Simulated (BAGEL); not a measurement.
# HF/STO-3G (density fitting with qzvpp-jkfit) run of C3H6Al− (SMILES [AlH3-][CH]1C=C1)

What is the energy change on altering one bond length of C3H6Al− at HF/STO-3G (density fitting with qzvpp-jkfit)? 

The results are computed with BAGEL 1.2.2.

2 further runs of the same task are left out: 2 that didn't finish.

## Step 1: The molecule

C3H6Al− has 10 atoms, charge -1, and is taken as a singlet. As SMILES, `[AlH3-][CH]1C=C1`. The shape comes from GFN2-xTB, which is rough for such elements, and wasn't checked as a minimum.

Bond lengths: Al1–C2 2.038 Å, C2–C3 1.534 Å, C2–C4 1.533 Å, C3–C4 1.291 Å, Al1–H5 1.622 Å, Al1–H6 1.622 Å, Al1–H7 1.623 Å, C2–H8 1.118 Å, C3–H9 1.067 Å, C4–H10 1.067 Å. Some angles: Al1–C2–C3 120.6°, Al1–C2–C4 120.9°, C3–C2–C4 49.8°, C2–C3–C4 65.1°, C2–C4–C3 65.1°, Al1–C2–H8 122.5°, C3–C2–H8 110.9°, C4–C2–H8 110.9°, C2–Al1–H5 109.9°, C2–Al1–H6 110.4°.

## Step 2: The energy at HF/STO-3G (density fitting with qzvpp-jkfit)

Contents of calc.json:

```json
{ "bagel": [

{
  "title": "molecule",
  "basis": "sto-3g",
  "df_basis": "qzvpp-jkfit",
  "angstrom": true,
  "geometry": [
    { "atom": "Al", "xyz": [   -1.170310,    0.750830,   -0.726950 ] },
    { "atom": "C", "xyz": [   -0.077570,   -0.649730,    0.272410 ] },
    { "atom": "C", "xyz": [    1.441100,   -0.742010,    0.075020 ] },
    { "atom": "C", "xyz": [    1.068550,   -0.236830,    1.203700 ] },
    { "atom": "H", "xyz": [   -1.737190,    0.125090,   -2.111880 ] },
    { "atom": "H", "xyz": [   -2.417120,    1.248100,    0.183010 ] },
    { "atom": "H", "xyz": [   -0.174840,    1.993820,   -1.041410 ] },
    { "atom": "H", "xyz": [   -0.502130,   -1.639080,    0.575290 ] },
    { "atom": "H", "xyz": [    2.233980,   -1.034240,   -0.576290 ] },
    { "atom": "H", "xyz": [    1.335510,    0.184050,    2.147110 ] }
  ]
},
{
  "title": "hf",
  "charge": -1
},
{
  "title": "print",
  "file": "orbitals.molden",
  "orbitals": true
}

]}
```

The run is started by

```bash
$ BAGEL_NUM_THREADS=1 BAGEL calc.json > calc.out
```

The log of the run:

```text
* using 1 threads per process

  ===============================================================
  ===============================================================

  *** Geometry ***

  { "atom" : "Al", "xyz" : [     -2.211565,      1.418863,     -1.373736 ] },
  { "atom" : "C", "xyz" : [     -0.146586,     -1.227812,      0.514780 ] },
  { "atom" : "C", "xyz" : [      2.723284,     -1.402196,      0.141767 ] },
  { "atom" : "C", "xyz" : [      2.019267,     -0.447544,      2.274663 ] },
  { "atom" : "H", "xyz" : [     -3.282813,      0.236386,     -3.990875 ] },
  { "atom" : "H", "xyz" : [     -4.567695,      2.358567,      0.345839 ] },
  { "atom" : "H", "xyz" : [     -0.330400,      3.767774,     -1.967980 ] },
  { "atom" : "H", "xyz" : [     -0.948888,     -3.097412,      1.087141 ] },
  { "atom" : "H", "xyz" : [      4.221610,     -1.954430,     -1.089030 ] },
  { "atom" : "H", "xyz" : [      2.523748,      0.347804,      4.057450 ] },

  Number of auxiliary basis functions:      461

  Since a DF basis is specified, we compute 2- and 3-index integrals:
    o Being stored without compression. Storage requirement is 0.003 GB

  Number of basis functions:       30
  Number of electrons      :       37

    * METHOD: MOLECULE                             0.16

  *** RHF ***

  === Nuclear Repulsion ===
   132.5158094401

      * DIIS with orbital gradients will be used.

  === RHF iteration (sto-3g) ===
      0       -354.38570956          0.00999624           0.02
      1       -354.42910515          0.00270021           0.02
      2       -354.43260150          0.00084916           0.02
      3       -354.43284125          0.00010363           0.02
      4       -354.43284716          0.00002455           0.02
      5       -354.43284752          0.00000476           0.02
      6       -354.43284753          0.00000221           0.02
      7       -354.43284753          0.00000067           0.02
      8       -354.43284753          0.00000014           0.02
      9       -354.43284753          0.00000005           0.02
     10       -354.43284753          0.00000002           0.02
     11       -354.43284753          0.00000001           0.02
    * SCF iteration converged.

    * Permanent dipole moment:
           (   -1.643603,     1.045949,    -1.026793) a.u.

    * METHOD: HF                                   0.26

    * METHOD: PRINT                                0.00

  ===============================================================
```

Run time: 0.54 s. Hardware: 1 thread of Arm Neoverse V1, shared host.

## Step 3: The distorted shape

Contents of input.json:

```json
{ "bagel": [

{
  "title": "molecule",
  "basis": "sto-3g",
  "df_basis": "qzvpp-jkfit",
  "angstrom": true,
  "geometry": [
    { "atom": "Al", "xyz": [      -1.468953,       0.377930,      -0.632611 ] },
    { "atom": "C", "xyz": [      -0.376213,      -1.022630,       0.366749 ] },
    { "atom": "C", "xyz": [       1.142457,      -1.114910,       0.169359 ] },
    { "atom": "C", "xyz": [       0.769907,      -0.609730,       1.298039 ] },
    { "atom": "H", "xyz": [      -2.035833,      -0.247810,      -2.017541 ] },
    { "atom": "H", "xyz": [      -2.715763,       0.875200,       0.277349 ] },
    { "atom": "H", "xyz": [      -0.174840,       1.993820,      -1.041410 ] },
    { "atom": "H", "xyz": [      -0.800773,      -2.011980,       0.669629 ] },
    { "atom": "H", "xyz": [       1.935337,      -1.407140,      -0.481951 ] },
    { "atom": "H", "xyz": [       1.036867,      -0.188850,       2.241449 ] }
  ]
},

{
  "title": "hf",
  "charge": -1
},

{
  "title": "print",
  "file": "orbitals.molden",
  "orbitals": true
}

]}
```

The run is started by

```bash
$ BAGEL_NUM_THREADS=1 BAGEL input.json > input.out
```

The log of the run:

```text
* using 1 threads per process

  ===============================================================
  ===============================================================

  *** Geometry ***

  { "atom" : "Al", "xyz" : [     -2.775919,      0.714184,     -1.195462 ] },
  { "atom" : "C", "xyz" : [     -0.710940,     -1.932491,      0.693055 ] },
  { "atom" : "C", "xyz" : [      2.158931,     -2.106875,      0.320042 ] },
  { "atom" : "C", "xyz" : [      1.454913,     -1.152223,      2.452938 ] },
  { "atom" : "H", "xyz" : [     -3.847167,     -0.468293,     -3.812600 ] },
  { "atom" : "H", "xyz" : [     -5.132048,      1.653888,      0.524114 ] },
  { "atom" : "H", "xyz" : [     -0.330400,      3.767774,     -1.967980 ] },
  { "atom" : "H", "xyz" : [     -1.513242,     -3.802091,      1.265415 ] },
  { "atom" : "H", "xyz" : [      3.657257,     -2.659109,     -0.910755 ] },
  { "atom" : "H", "xyz" : [      1.959395,     -0.356875,      4.235725 ] },

  Number of auxiliary basis functions:      461

  Since a DF basis is specified, we compute 2- and 3-index integrals:
    o Being stored without compression. Storage requirement is 0.003 GB

  Number of basis functions:       30
  Number of electrons      :       37

    * METHOD: MOLECULE                             0.16

  *** RHF ***

  === Nuclear Repulsion ===
   131.2236181657

      * DIIS with orbital gradients will be used.

  === RHF iteration (sto-3g) ===
      0       -354.29617823          0.01078013           0.02
      1       -354.35001067          0.00281479           0.02
      2       -354.35414401          0.00070318           0.02
      3       -354.35433546          0.00013568           0.02
      4       -354.35434279          0.00003756           0.02
      5       -354.35434355          0.00000799           0.02
      6       -354.35434357          0.00000373           0.02
      7       -354.35434358          0.00000085           0.02
      8       -354.35434358          0.00000013           0.02
      9       -354.35434358          0.00000004           0.02
     10       -354.35434358          0.00000002           0.02
     11       -354.35434358          0.00000001           0.02
    * SCF iteration converged.

    * Permanent dipole moment:
           (   -1.292133,     1.571815,    -1.180182) a.u.

    * METHOD: HF                                   0.26

    * METHOD: PRINT                                0.00

  ===============================================================
```

Wall time 0.54 s (1 thread of Arm Neoverse V1, shared host).

## Step 4: Outcome

Level: HF/STO-3G (density fitting with qzvpp-jkfit).

```
                                                              quantity          value
                                             first shape: total energy  -354.43285 Eh
                                              first shape: HOMO energy       -0.81 eV
                                              first shape: LUMO energy       14.26 eV
    first shape: HOMO–LUMO gap (to an unbound level, set by the basis)       15.07 eV
                                         distorted shape: total energy  -354.35434 Eh
                                          distorted shape: HOMO energy        0.01 eV
                                          distorted shape: LUMO energy       14.07 eV
distorted shape: HOMO–LUMO gap (to an unbound level, set by the basis)       14.06 eV
    energy change with the Al1–H7 bond stretched from 1.623 to 2.110 Å       2.136 eV
```

In words: With the Al1–H7 bond stretched from 1.623 to 2.110 Å the energy rises by 2.14 eV (206 kJ/mol). The first shape isn't relaxed at this level, so the change isn't measured from a minimum. The minimal basis adds a large error of its own. The HOMO (distorted shape) lies at positive energy, 0.01 eV: the electron is unbound at this level or held by a compact basis; values depend on the basis.
